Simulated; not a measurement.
# C3H4BF: molecular dynamics

Purpose: to follow the molecule's vibrations and see whether its bonds hold. The start is relaxed first. Runs: 266 steps of 1 fs at constant energy, with velocities drawn for 300 K; 266 steps of 0.5 fs at constant energy, with velocities drawn for 700 K; 266 steps of 0.25 fs at constant energy (fourth-order Milne integrator), with velocities drawn for 1500 K. SMILES of the start: FC1=CCB1.

All numbers below are computed with an electronic-structure code (UKS CAM-B3LYP/STO-3G).

**1. The structure to begin with**

Bond lengths: F1–C2 1.376 Å, C2–C3 1.377 Å, C3–C4 1.368 Å, C2–B5 1.587 Å, C4–B5 1.506 Å, C3–H6 1.105 Å, C4–H7 1.111 Å, C4–H8 1.115 Å, B5–H9 1.210 Å. Angles (14 of 15 angles, heavy atoms first): F1–C2–C3 132.7°, F1–C2–B5 135.9°, C3–C2–B5 91.4°, C2–C3–C4 93.2°, C3–C4–B5 95.3°, C2–B5–C4 80.2°, C2–C3–H6 131.6°, C4–C3–H6 135.2°, C3–C4–H7 115.0°, C3–C4–H8 113.7°, B5–C4–H7 110.5°, B5–C4–H8 109.9°, C2–B5–H9 135.4°, C4–B5–H9 144.4°.

Coordinates:

```xyz
9

F     1.3155    1.0216    1.8360
C     0.5807    0.4687    0.8119
C     0.9338   -0.2465   -0.3102
C    -0.3655   -0.4098   -0.7073
B    -0.9603    0.3422    0.4545
H     1.9197   -0.5470   -0.7084
H    -0.6291    0.0854   -1.6663
H    -0.7106   -1.4704   -0.6898
H    -1.9956    0.7096    0.9625
```

**2. Preparing the start**

The input, input.yaml:

```yaml
crystal:
  periodic: [false, false, false]
  atoms:
    - { symbol: F, position_ang: [1.3155, 1.0216, 1.836] }
    - { symbol: C, position_ang: [0.5807, 0.4687, 0.8119] }
    - { symbol: C, position_ang: [0.9338, -0.2465, -0.3102] }
    - { symbol: C, position_ang: [-0.3655, -0.4098, -0.7073] }
    - { symbol: B, position_ang: [-0.9603, 0.3422, 0.4545] }
    - { symbol: H, position_ang: [1.9197, -0.547, -0.7084] }
    - { symbol: H, position_ang: [-0.6291, 0.0854, -1.6663] }
    - { symbol: H, position_ang: [-0.7106, -1.4704, -0.6898] }
    - { symbol: H, position_ang: [-1.9956, 0.7096, 0.9625] }
magnetization:
  spin_polarized: true
basis:
  gaussian: { orbitals: STO-3G }
hamiltonian:
  xc: cam_b3lyp
relax:
  f_tol: 0.02
  max_steps: 40
```

Started as:

```console
dft run input.yaml --threads 1 --pin off --max-ram 2048MiB --backend cpu --events-out ev --progress --plain --runs-dir out
```

Output, shortened:

```text
Warning: RAYON_NUM_THREADS=1 ignored (pool sized by the plan → 1); use --threads N
[...]
Functional definition: CAM-B3LYP
[...]
441 factors; integrals over basis functions are off by at most 2.2e-5 eV
182 factors; integrals over basis functions are off by at most 6.0e-7 eV
[...]
mean field -6476.17041164 eV, -237.9948729217 hartree, gradient 1.5e-5 eV, S^2 0.000000; 1 other end points of the search recorded, 0 dependent functions left out
[...]
reference -6476.17049196 eV, -237.9948758734 hartree; 18, 18 occupied and 11, 11 virtual orbitals, 441 factors
relax step   1: F+E_penalty+E_count = -6476.17041164 eV  Δ(F+E_penalty+E_count) = +0.000e0 eV  max|allowed force component| = 8.334e0 eV/Å  Δτ_max = 0.0000 Å  (35 SCF iters, accepted)
[...]
relax step   7: F+E_penalty+E_count = -6477.48976303 eV  Δ(F+E_penalty+E_count) = -1.258e-5 eV  max|allowed force component| = 4.103e-3 eV/Å  Δτ_max = 0.0012 Å  (22 SCF iters, accepted)
[...]
relax step  10: F+E_penalty+E_count = -6477.48236766 eV  Δ(F+E_penalty+E_count) = +7.455e-3 eV  max|allowed force component| = 3.964e-1 eV/Å  Δτ_max = 0.1961 Å  (34 SCF iters, rejected (line search))
[...]
relax step  13: F+E_penalty+E_count = -6477.49124441 eV  Δ(F+E_penalty+E_count) = -8.400e-4 eV  max|allowed force component| = 1.159e-1 eV/Å  Δτ_max = 0.0389 Å  (29 SCF iters, accepted)
[...]
relax step  14: F+E_penalty+E_count = -6477.49276769 eV  Δ(F+E_penalty+E_count) = -1.523e-3 eV  max|allowed force component| = 1.507e-1 eV/Å  Δτ_max = 0.0440 Å  (29 SCF iters, accepted)
```

**3. More of the same log: start relaxed**

The log, continued, shortened:

```text
[...]
441 factors; integrals over basis functions are off by at most 1.9e-5 eV
182 factors; integrals over basis functions are off by at most 5.2e-7 eV
mean field -6477.49513873 eV, -238.0435557445 hartree, gradient 1.1e-5 eV, S^2 0.000000; 0 other end points of the search recorded, 0 dependent functions left out
[...]
reference -6477.49521908 eV, -238.0435586973 hartree; 18, 18 occupied and 11, 11 virtual orbitals, 441 factors
[...]
Atom 5 at     1.771113     0.129842    -0.863295 Å, force     0.001122     0.000938    -0.000293 eV/Å
Atom 6 at    -0.802321    -0.298608    -1.753249 Å, force    -0.000250     0.000506     0.000098 eV/Å
Atom 7 at    -0.631121    -1.663488    -0.591957 Å, force    -0.000881    -0.000608    -0.000173 eV/Å
Atom 8 at    -1.652183     1.206388     0.612379 Å, force    -0.002683     0.001648     0.000617 eV/Å
Dipole moment:     0.151138    -0.011327    -0.113665 e Å
```

Wall time 25 s (1 thread of AMD EPYC 9R45 (Zen 5), shared host); peak memory 0.16 GiB.

The steps of the relaxation:

```csv
step,energy from step 1 (eV),largest force component (eV/Å)
1,0.0000,8.3342
2,-1.2346,1.9958
3,-1.3151,0.4757
4,-1.3190,0.0668
5,-1.3191,0.0536
6,-1.3193,0.0084
7,-1.3194,0.0041
8,-1.3194,0.0067
9,-1.3194,0.0171
10x,-1.3120,0.3964
11,-1.3196,0.0389
12,-1.3200,0.0731
13,-1.3208,0.1159
14,-1.3224,0.1507
15,-1.3247,0.1648
16,-1.3280,0.1756
17,-1.3323,0.1820
18,-1.3544,0.4676
19x,-1.3318,1.3779
20,-1.3795,0.2268
21,-1.3880,0.3337
22,-1.3924,0.2671
23,-1.3953,0.0587
24,-1.3955,0.0205
25,-1.3955,0.0070
```

Step 1 is the start. 2 steps were tried and not accepted (marked x).

After: Bond lengths: F1–C2 1.346 Å, C2–C3 1.385 Å, C3–C4 1.534 Å, C2–B5 1.515 Å, C4–B5 1.589 Å, C3–H6 1.099 Å, C4–H7 1.097 Å, C4–H8 1.097 Å, B5–H9 1.167 Å. Angles (14 of 15 angles, heavy atoms first): F1–C2–C3 130.3°, F1–C2–B5 141.4°, C3–C2–B5 83.1°, C2–C3–C4 98.9°, C3–C4–B5 76.1°, C2–B5–C4 91.4°, C2–C3–H6 131.7°, C4–C3–H6 128.8°, C3–C4–H7 116.4°, C3–C4–H8 113.2°, B5–C4–H7 119.3°, B5–C4–H8 117.7°, C2–B5–H9 131.8°, C4–B5–H9 132.1°.

**4. Run 1**

266 steps of 1 fs at constant energy, with velocities drawn for 300 K, from the relaxed start. H is given a mass of 2.014 u.

The input, input.yaml:

```yaml
crystal:
  periodic: [false, false, false]
  atoms:
    - { symbol: F, position_ang: [1.326296, 0.647683, 2.059411] }
    - { symbol: C, position_ang: [0.549309, 0.218592, 1.047152] }
    - { symbol: C, position_ang: [0.870954, -0.075449, -0.267561] }
    - { symbol: C, position_ang: [-0.497468, -0.585093, -0.738902] }
    - { symbol: B, position_ang: [-0.84598, 0.373932, 0.478923] }
    - { symbol: H, position_ang: [1.771113, 0.129842, -0.863295] }
    - { symbol: H, position_ang: [-0.802321, -0.298608, -1.753249] }
    - { symbol: H, position_ang: [-0.631121, -1.663488, -0.591957] }
    - { symbol: H, position_ang: [-1.652183, 1.206388, 0.612379] }
magnetization:
  spin_polarized: true
basis:
  gaussian: { orbitals: STO-3G }
hamiltonian:
  xc: cam_b3lyp
md:
  timestep: 1.0
  n_steps: 266
  ensemble: nve
  temperature: 300.0
  initial_velocities: maxwell_boltzmann
  seed: 136127
  masses: [{ species: H, mass: 2.014 }]
```

Started as:

```console
dft run input.yaml --threads 1 --pin off --max-ram 2048MiB --backend cpu --events-out ev --progress --plain --runs-dir out
```

Output, shortened:

```text
Warning: RAYON_NUM_THREADS=1 ignored (pool sized by the plan → 1); use --threads N
[...]
[... 1 set-up line as earlier in the session ...]
[...]
442 factors; integrals over basis functions are off by at most 2.3e-5 eV
182 factors; integrals over basis functions are off by at most 4.6e-7 eV
[...]
mean field -6477.56593300 eV, -238.0461573858 hartree, gradient 2.1e-5 eV, S^2 0.000000; 0 other end points of the search recorded, 0 dependent functions left out
[...]
md step    76: t =    76.00 fs  T =   129.5 K  F+E_penalty+E_count = -6477.40970531 eV  E_kin = 0.117149 eV  conserved = -6477.29255582 eV  (32 SCF iters)
md step    77: t =    77.00 fs  T =   123.8 K  F+E_penalty+E_count = -6477.40412765 eV  E_kin = 0.111985 eV  conserved = -6477.29214247 eV  (32 SCF iters)
md step    78: t =    78.00 fs  T =   121.0 K  F+E_penalty+E_count = -6477.40113769 eV  E_kin = 0.109469 eV  conserved = -6477.29166826 eV  (31 SCF iters)
```

**5. More of the same log: dynamics from the start**

Output, continued, shortened:

```text
md step    79: t =    79.00 fs  T =   128.9 K  F+E_penalty+E_count = -6477.40809847 eV  E_kin = 0.116612 eV  conserved = -6477.29148615 eV  (32 SCF iters)
[...]
md step   105: t =   105.00 fs  T =   109.7 K  F+E_penalty+E_count = -6477.39078398 eV  E_kin = 0.099282 eV  conserved = -6477.29150197 eV  (32 SCF iters)
[...]
md step   131: t =   131.00 fs  T =   136.3 K  F+E_penalty+E_count = -6477.41555324 eV  E_kin = 0.123286 eV  conserved = -6477.29226679 eV  (31 SCF iters)
[...]
md step   157: t =   157.00 fs  T =   135.5 K  F+E_penalty+E_count = -6477.41550351 eV  E_kin = 0.122631 eV  conserved = -6477.29287256 eV  (31 SCF iters)
[...]
md step   182: t =   182.00 fs  T =   127.8 K  F+E_penalty+E_count = -6477.40815828 eV  E_kin = 0.115592 eV  conserved = -6477.29256631 eV  (31 SCF iters)
md step   183: t =   183.00 fs  T =   131.6 K  F+E_penalty+E_count = -6477.41197944 eV  E_kin = 0.119095 eV  conserved = -6477.29288486 eV  (32 SCF iters)
```

**6. The output, continued: dynamics from the start**

The log, continued, shortened:

```text
md step   184: t =   184.00 fs  T =   127.9 K  F+E_penalty+E_count = -6477.40852474 eV  E_kin = 0.115716 eV  conserved = -6477.29280866 eV  (31 SCF iters)
[...]
md step   204: t =   204.00 fs  T =   143.4 K  F+E_penalty+E_count = -6477.42195971 eV  E_kin = 0.129710 eV  conserved = -6477.29225013 eV  (31 SCF iters)
[...]
Atom 5 at     1.758045     0.196140    -0.839296 Å, force     0.112080    -0.219075    -0.201053 eV/Å
Atom 6 at    -0.717743    -0.287898    -1.780022 Å, force    -0.262125    -0.257420     0.358729 eV/Å
Atom 7 at    -0.694379    -1.648965    -0.530994 Å, force     0.335212     0.635460    -0.505178 eV/Å
Atom 8 at    -1.585138     1.260523     0.719013 Å, force    -0.397874     0.256257    -0.169478 eV/Å
Dipole moment:     0.121996    -0.014510    -0.137283 e Å
```

Run time: 4.5 min. Hardware: 1 thread of AMD EPYC 9R45 (Zen 5), shared host; peak memory 0.14 GiB.

**7. Frames and traces**

The trajectory, every 20 steps (energies from step 0):

```csv
time (fs),T (K),potential energy change (meV/atom),total energy change (meV/atom)
0.0,300,0.0,0.00
20.0,152,15.1,0.21
40.0,87,21.7,0.32
60.0,144,16.0,0.34
80.0,150,15.4,0.29
100.0,150,15.2,0.13
120.0,167,13.5,0.11
140.0,197,10.5,0.15
160.0,125,17.8,0.25
180.0,122,18.2,0.30
200.0,187,11.6,0.27
220.0,125,17.8,0.21
240.0,156,14.6,0.13
260.0,145,15.8,0.17
266.0,122,18.0,0.18
```

time (fs), T (K) and a bar:
```
      0.0        300 ##############################
     12.0        103 #
     23.0        161 #########
     35.0        129 #####
     46.0        144 #######
     58.0        189 ##############
     69.0        132 #####
     81.0        179 ############
     93.0        143 #######
    104.0         99 
    116.0        177 ############
    127.0        127 ####
    139.0        179 ############
    150.0        113 ##
    162.0        119 ###
    173.0        149 #######
    185.0        118 ###
    197.0        210 #################
    208.0        117 ###
    220.0        125 ####
    231.0        130 #####
    243.0        156 #########
    254.0        217 ##################
    266.0        122 ####
```

Maxima of the velocity power spectrum (cm⁻¹, relative height; resolution about 250 cm⁻¹): 340 (11), 630 (100), 1130 (41), 1380 (28), 1790 (10), 2380 (15), 2630 (34).

**8. Frames from the trajectory**

Positions (Å) and forces (eV/Å):

```xyz
9
time_fs=33.0 T=148 dE=0.1400
F     1.306    0.617    2.042    0.916    0.540    1.064
C     0.556    0.237    1.023   -1.281   -0.410   -0.277
C     0.880   -0.062   -0.279    0.323    0.522    0.105
C    -0.487   -0.599   -0.715   -0.404    1.021   -0.925
B    -0.860    0.386    0.479    0.373    0.760    0.380
H     1.811    0.199   -0.806   -0.268   -0.301   -0.359
H    -0.842   -0.356   -1.743    0.306   -0.354    0.584
H    -0.559   -1.647   -0.475   -0.330   -0.879   -0.200
H    -1.617    1.297    0.661    0.366   -0.899   -0.370
9
time_fs=66.0 T=105 dE=0.1792
F     1.366    0.664    2.102   -1.263   -0.554   -1.666
C     0.546    0.227    1.074    0.601   -0.435   -0.518
C     0.839   -0.098   -0.279    0.223    0.921    1.506
C    -0.524   -0.595   -0.764    0.688   -1.588    1.273
B    -0.838    0.358    0.448    0.377    0.066    0.516
H     1.701    0.212   -0.881    0.146   -0.126   -0.155
H    -0.798   -0.256   -1.746   -0.360    0.065   -0.945
H    -0.645   -1.706   -0.636   -0.033    1.141   -0.216
H    -1.621    1.196    0.492   -0.379    0.510    0.204
9
time_fs=100.0 T=150 dE=0.1369
F     1.308    0.661    2.040    0.234   -0.304    0.215
C     0.561    0.165    1.034   -0.792    1.493    1.149
C     0.892   -0.077   -0.261    0.046   -0.461   -1.460
C    -0.496   -0.557   -0.743   -0.044    0.247   -0.286
B    -0.858    0.402    0.489    0.427   -0.716    0.090
H     1.812    0.065   -0.853   -0.122    0.033    0.149
H    -0.784   -0.360   -1.799    0.121    0.130    0.663
H    -0.616   -1.617   -0.515   -0.183   -0.334   -0.199
H    -1.699    1.179    0.763    0.312   -0.087   -0.322
9
time_fs=133.0 T=150 dE=0.1372
F     1.336    0.645    2.059   -0.233    0.166   -0.190
C     0.549    0.268    1.026    0.733   -0.239    0.606
C     0.898   -0.099   -0.256   -1.038   -0.195   -0.251
C    -0.504   -0.574   -0.718    0.281   -0.004   -1.082
B    -0.875    0.356    0.508   -0.601    0.429   -0.508
H     1.787   -0.009   -0.885    0.332    0.194    0.127
H    -0.830   -0.226   -1.716    0.191    0.126    0.190
H    -0.597   -1.667   -0.751   -0.162   -0.024    0.707
H    -1.734    1.178    0.534    0.497   -0.453    0.401
9
time_fs=166.0 T=188 dE=0.1035
F     1.323    0.667    2.042    0.352    0.101    0.643
C     0.541    0.190    1.072    0.133   -0.137   -1.391
C     0.886   -0.106   -0.260   -0.678    0.385    0.350
C    -0.506   -0.573   -0.746    0.479   -0.782    0.695
B    -0.837    0.389    0.487    0.401   -0.979   -0.206
H     1.760    0.183   -0.880   -0.209   -0.276    0.326
H    -0.753   -0.317   -1.761   -0.324    0.732   -0.829
H    -0.692   -1.664   -0.671    0.234    0.433    0.481
H    -1.635    1.190    0.685   -0.388    0.522   -0.069
9
time_fs=200.0 T=187 dE=0.1045
F     1.329    0.635    2.067    0.315    0.098    0.188
C     0.567    0.211    1.051   -1.588    0.183   -0.684
C     0.869   -0.057   -0.274   -0.005   -0.139   -0.186
C    -0.507   -0.612   -0.739   -0.041    1.727   -0.759
B    -0.847    0.408    0.453    0.574   -0.392    0.615
H     1.782    0.181   -0.846   -0.228   -0.180   -0.100
H    -0.842   -0.359   -1.793    0.497   -0.325    1.278
H    -0.638   -1.665   -0.526   -0.010   -0.597    0.002
H    -1.668    1.242    0.654    0.486   -0.374   -0.353
9
time_fs=233.0 T=116 dE=0.1686
F     1.355    0.626    2.096   -1.235   -0.322   -1.723
C     0.543    0.256    1.033    1.066   -0.157    0.379
C     0.855   -0.052   -0.305    0.130    0.187    2.034
C    -0.507   -0.611   -0.724    0.310   -0.061    0.386
B    -0.867    0.370    0.461    0.196    0.842    0.160
H     1.802    0.117   -0.836   -0.247    0.049   -0.361
H    -0.857   -0.291   -1.689   -0.263   -0.125   -1.058
H    -0.582   -1.698   -0.580   -0.166    0.144   -0.042
H    -1.641    1.266    0.476    0.207   -0.558    0.226
9
time_fs=266.0 T=122 dE=0.1623
F     1.312    0.670    2.038   -0.049   -0.512   -0.268
C     0.554    0.146    1.038   -0.523    1.464    1.769
C     0.870   -0.092   -0.268    0.491    0.039   -0.305
C    -0.481   -0.573   -0.738   -1.222   -0.393   -0.440
B    -0.858    0.393    0.496    1.515   -1.014   -0.238
H     1.758    0.196   -0.839    0.112   -0.219   -0.201
H    -0.718   -0.288   -1.780   -0.262   -0.257    0.359
H    -0.694   -1.649   -0.531    0.335    0.635   -0.505
H    -1.585    1.260    0.719   -0.398    0.256   -0.170
```

Reading of run 1. The temperature starts at 300 K and averages 151 K in the second half, where it ranges from 68 to 241 K. About half is expected from a start at a minimum: kinetic energy passes into potential energy until both shares match. The total energy strays from its start by at most 0.39 meV/atom, 2.6 % of the mean kinetic energy, fair for a step of 1 fs. No bond forms or breaks.

**9. Run 2**

266 steps of 0.5 fs at constant energy, with velocities drawn for 700 K, starting from the last frame of an earlier run, with new velocities.

The input, input.yaml:

```yaml
crystal:
  periodic: [false, false, false]
  atoms:
    - { symbol: F, position_ang: [1.312434, 0.669687, 2.037491] }
    - { symbol: C, position_ang: [0.55408, 0.146389, 1.037966] }
    - { symbol: C, position_ang: [0.870249, -0.092122, -0.267557] }
    - { symbol: C, position_ang: [-0.481385, -0.572774, -0.73774] }
    - { symbol: B, position_ang: [-0.858034, 0.393183, 0.49565] }
    - { symbol: H, position_ang: [1.758045, 0.19614, -0.839296] }
    - { symbol: H, position_ang: [-0.717743, -0.287898, -1.780022] }
    - { symbol: H, position_ang: [-0.694379, -1.648965, -0.530994] }
    - { symbol: H, position_ang: [-1.585138, 1.260523, 0.719013] }
magnetization:
  spin_polarized: true
basis:
  gaussian: { orbitals: STO-3G }
hamiltonian:
  xc: cam_b3lyp
md:
  timestep: 0.5
  n_steps: 266
  ensemble: nve
  temperature: 700.0
  initial_velocities: maxwell_boltzmann
  seed: 672209
```

Started as:

```console
dft run input.yaml --threads 1 --pin off --max-ram 2048MiB --backend cpu --events-out ev --progress --plain --runs-dir out
```

Output, shortened:

```text
Warning: RAYON_NUM_THREADS=1 ignored (pool sized by the plan → 1); use --threads N
[...]
[... 1 set-up line as earlier in the session ...]
[...]
444 factors; integrals over basis functions are off by at most 2.6e-5 eV
182 factors; integrals over basis functions are off by at most 4.6e-7 eV
[...]
mean field -6477.40362955 eV, -238.0401928441 hartree, gradient 4.5e-5 eV, S^2 0.000000; 0 other end points of the search recorded, 0 dependent functions left out
[...]
md step    76: t =    38.00 fs  T =   569.4 K  F+E_penalty+E_count = -6477.28511013 eV  E_kin = 0.515240 eV  conserved = -6476.76987055 eV  (31 SCF iters)
md step    77: t =    38.50 fs  T =   586.7 K  F+E_penalty+E_count = -6477.30106325 eV  E_kin = 0.530840 eV  conserved = -6476.77022298 eV  (31 SCF iters)
md step    78: t =    39.00 fs  T =   585.7 K  F+E_penalty+E_count = -6477.30014709 eV  E_kin = 0.529993 eV  conserved = -6476.77015448 eV  (31 SCF iters)
```

**10. The output, continued: dynamics from the last frame of an earlier run**

Output, continued, shortened:

```text
md step    79: t =    39.50 fs  T =   567.3 K  F+E_penalty+E_count = -6477.28307004 eV  E_kin = 0.513287 eV  conserved = -6476.76978263 eV  (31 SCF iters)
[...]
md step   105: t =    52.50 fs  T =   469.8 K  F+E_penalty+E_count = -6477.19449308 eV  E_kin = 0.425067 eV  conserved = -6476.76942629 eV  (32 SCF iters)
[...]
md step   131: t =    65.50 fs  T =   499.2 K  F+E_penalty+E_count = -6477.21995807 eV  E_kin = 0.451657 eV  conserved = -6476.76830121 eV  (32 SCF iters)
[...]
md step   157: t =    78.50 fs  T =   413.7 K  F+E_penalty+E_count = -6477.14349137 eV  E_kin = 0.374288 eV  conserved = -6476.76920340 eV  (32 SCF iters)
[...]
md step   182: t =    91.00 fs  T =   250.8 K  F+E_penalty+E_count = -6476.99538406 eV  E_kin = 0.226924 eV  conserved = -6476.76846023 eV  (28 SCF iters)
md step   183: t =    91.50 fs  T =   274.3 K  F+E_penalty+E_count = -6477.01701425 eV  E_kin = 0.248226 eV  conserved = -6476.76878807 eV  (26 SCF iters)
```

**11. More of the same log: dynamics from the last frame of an earlier run**

Output, continued, shortened:

```text
md step   184: t =    92.00 fs  T =   302.7 K  F+E_penalty+E_count = -6477.04298149 eV  E_kin = 0.273858 eV  conserved = -6476.76912396 eV  (33 SCF iters)
[...]
md step   204: t =   102.00 fs  T =   506.7 K  F+E_penalty+E_count = -6477.22795098 eV  E_kin = 0.458467 eV  conserved = -6476.76948431 eV  (32 SCF iters)
[...]
Atom 5 at     1.788440     0.088782    -0.739155 Å, force     0.527742    -0.060630    -0.388502 eV/Å
Atom 6 at    -0.710941    -0.247787    -1.802288 Å, force    -0.275883     0.110939    -0.546914 eV/Å
Atom 7 at    -0.689256    -1.654274    -0.672280 Å, force     0.273043    -0.291523    -0.156770 eV/Å
Atom 8 at    -1.849145     1.093440     0.460787 Å, force     0.582255    -0.236584     0.404854 eV/Å
Dipole moment:     0.086714    -0.008465    -0.093091 e Å
```

Wall time 4.8 min (1 thread of AMD EPYC 9R45 (Zen 5), shared host); peak memory 0.14 GiB.

**12. The trajectory**

The trajectory, every 11 steps (energies from step 0):

```csv
time (fs),T (K),potential energy change (meV/atom),total energy change (meV/atom)
0.0,700,0.0,0.00
5.5,445,25.7,0.04
11.0,214,49.1,0.20
16.5,558,14.4,0.17
22.0,335,37.0,0.24
27.5,325,37.9,0.19
33.0,504,19.8,0.12
38.5,587,11.4,0.00
44.0,467,23.5,0.05
49.5,487,21.5,0.10
55.0,365,33.8,0.15
60.5,175,53.1,0.26
66.0,541,16.1,0.17
71.5,524,17.8,0.15
77.0,396,30.6,0.09
82.5,611,8.9,0.02
88.0,359,34.4,0.12
93.5,370,33.3,0.11
99.0,471,23.2,0.15
104.5,456,24.7,0.12
110.0,312,39.2,0.18
115.5,611,9.0,0.09
121.0,567,13.5,0.09
126.5,227,47.7,0.17
132.0,531,17.1,0.06
133.0,555,14.6,0.04
```

time (fs), T (K) and a bar:
```
      0.0        700 ##############################
      6.0        372 #########
     11.5        227 
     17.5        566 ######################
     23.0        322 ######
     29.0        446 ##############
     34.5        550 #####################
     40.5        504 ##################
     46.5        418 ############
     52.0        456 ##############
     58.0        266 ##
     63.5        420 ############
     69.5        579 ######################
     75.0        384 ##########
     81.0        486 ################
     86.5        457 ###############
     92.5        330 #######
     98.5        472 ################
    104.0        470 ###############
    110.0        312 #####
    115.5        611 ########################
    121.5        549 ####################
    127.0        228 
    133.0        555 #####################
```

Maxima of the velocity power spectrum (cm⁻¹, relative height; resolution about 500 cm⁻¹): 500 (55), 1000 (100), 3450 (20).

(Continued in part 2 of 2.)
